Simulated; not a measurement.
Set up this calculation, as the native input.

```yaml
Task: relaxation of cell and atoms
Functional: PBEsol
Dispersion: D3(BJ)
Potentials_or_basis: built-in PAW
Cutoff: "420 eV (not typed: the program's choice for these potentials)"
k_mesh: 3 × 3 × 2
Occupations: fermi-dirac, width 0.05 eV
Spin: collinear spin, ferromagnetic start
Starting_moments: "[0.0, 0.0, 2.0, 2.0, 2.0, 0.0, 0.0, 0.0, 0.0, 0.0, 0.0, 0.0, 0.0, 0.0, 0.0, 0.0, 0.0, 0.0, 0.0, 0.0, 0.0, 0.0] μB"
```

Crystal: Ba2Tl5V3O12.

```xyz
22
Lattice="6.5455 0.0000 0.0000 0.0000 6.5455 0.0000 0.0000 0.0000 13.5748" Properties=species:S:1:pos:R:3 pbc="T T T"
Ba    3.2727    0.0000    7.6456
Ba    0.0000    3.2727    5.9292
V     0.0000    0.0000    6.7874
V     0.0000    0.0000    0.0000
V     3.2727    3.2727    6.7874
Tl    3.2727    0.0000    0.4045
Tl    0.0000    3.2727    9.3449
Tl    0.0000    3.2727   13.1703
Tl    3.2727    0.0000    4.2299
Tl    3.2727    3.2727    0.0000
O     5.3426    5.8159    5.7872
O     5.8159    1.2029    7.7876
O     0.7296    5.3426    7.7876
O     1.2029    0.7296    5.7872
O     5.3854    5.6192   12.6653
O     5.6192    1.1601    0.9095
O     0.9263    5.3854    0.9095
O     1.1601    0.9263   12.6653
O     4.4721    4.0001    7.7933
O     4.0001    2.0734    5.7815
O     2.5453    4.4721    5.7815
O     2.0734    2.5453    7.7933
```

The cell was built by a generator and needn't be a form met in nature.

One way to write it, as run:

input.yaml

```yaml
crystal:
  lattice:
    - [6.54548, 0.0, 0.0]
    - [0.0, 6.54548, 0.0]
    - [0.0, 0.0, 13.57484]
  atoms:
    - { symbol: Ba, position: [0.5, 0.0, 0.56322] }
    - { symbol: Ba, position: [0.0, 0.5, 0.43678] }
    - { symbol: V, position: [0.0, 0.0, 0.5], spin: 2.0 }
    - { symbol: V, position: [0.0, 0.0, 0.0], spin: 2.0 }
    - { symbol: V, position: [0.5, 0.5, 0.5], spin: 2.0 }
    - { symbol: Tl, position: [0.5, 0.0, 0.0298] }
    - { symbol: Tl, position: [0.0, 0.5, 0.6884] }
    - { symbol: Tl, position: [0.0, 0.5, 0.9702] }
    - { symbol: Tl, position: [0.5, 0.0, 0.3116] }
    - { symbol: Tl, position: [0.5, 0.5, 0.0] }
    - { symbol: O, position: [0.81622, 0.88853, 0.42632] }
    - { symbol: O, position: [0.88853, 0.18378, 0.57368] }
    - { symbol: O, position: [0.11147, 0.81622, 0.57368] }
    - { symbol: O, position: [0.18378, 0.11147, 0.42632] }
    - { symbol: O, position: [0.82276, 0.85849, 0.933] }
    - { symbol: O, position: [0.85849, 0.17724, 0.067] }
    - { symbol: O, position: [0.14151, 0.82276, 0.067] }
    - { symbol: O, position: [0.17724, 0.14151, 0.933] }
    - { symbol: O, position: [0.68323, 0.61113, 0.5741] }
    - { symbol: O, position: [0.61113, 0.31677, 0.4259] }
    - { symbol: O, position: [0.38887, 0.68323, 0.4259] }
    - { symbol: O, position: [0.31677, 0.38887, 0.5741] }
hamiltonian:
  xc: pbesol
  pseudopotentials: { kind: paw }
  dispersion: d3bj
magnetization:
  spin_polarized: true
kpoints:
  mp_grid: { grid: [3, 3, 2] }
scf:
  occupations: { method: fermi_dirac, width: 0.05 }
output:
  forces: true
  stress: true
  eigenvalues: true
relax:
  f_tol: 0.01
  max_steps: 40
  cell: { stress_tol: 0.05 }
```

Potentials or basis: built-in PAW.

The run is started by

```console
$ dft run input.yaml --threads 8 --pin off --max-ram 20480MiB --backend cpu --events-out ev --progress --plain --runs-dir out
```

Results of the run:

The relaxed volume is 19.25 Å³/atom and the relaxed cell is a = 6.400 Å, b = 6.400 Å, c = 10.340 Å, α = 90.00°, β = 90.00°, γ = 90.00°. The space group after relaxing (to 0.05 Å) is P-4 (No. 81). The energy gained by relaxing is 52.0 meV/atom and the ionic steps are 18. The pressure after relaxing is 0.0 GPa. The band gap on the k mesh is 0.87 eV, direct, the net moment is 0.00 μB per cell and the absolute moment is 0.00 μB per cell.

Caveat: the volume moved by over 15 %; odd divisions of the mesh miss points on the zone boundary, where band edges often lie, so the gap on the mesh can be too wide; the plane-wave basis is chosen anew once the cell has moved, so the energies of steps on either side of that aren't comparable; the pressure holds a Pulay correction of +0.4 GPa for the finite cutoff; spin-orbit coupling is left out, which as a rule narrows the gap of such compounds by several tenths of an eV; the PAW data sets come from PBE, with cores solved anew for the run's functional, which leaves a small shift of forces and pressure; the starting moments weren't kept.

Run time: 6.6 min on 8 threads of Arm Neoverse V1, on a shared host, peak memory 3.1 GiB.
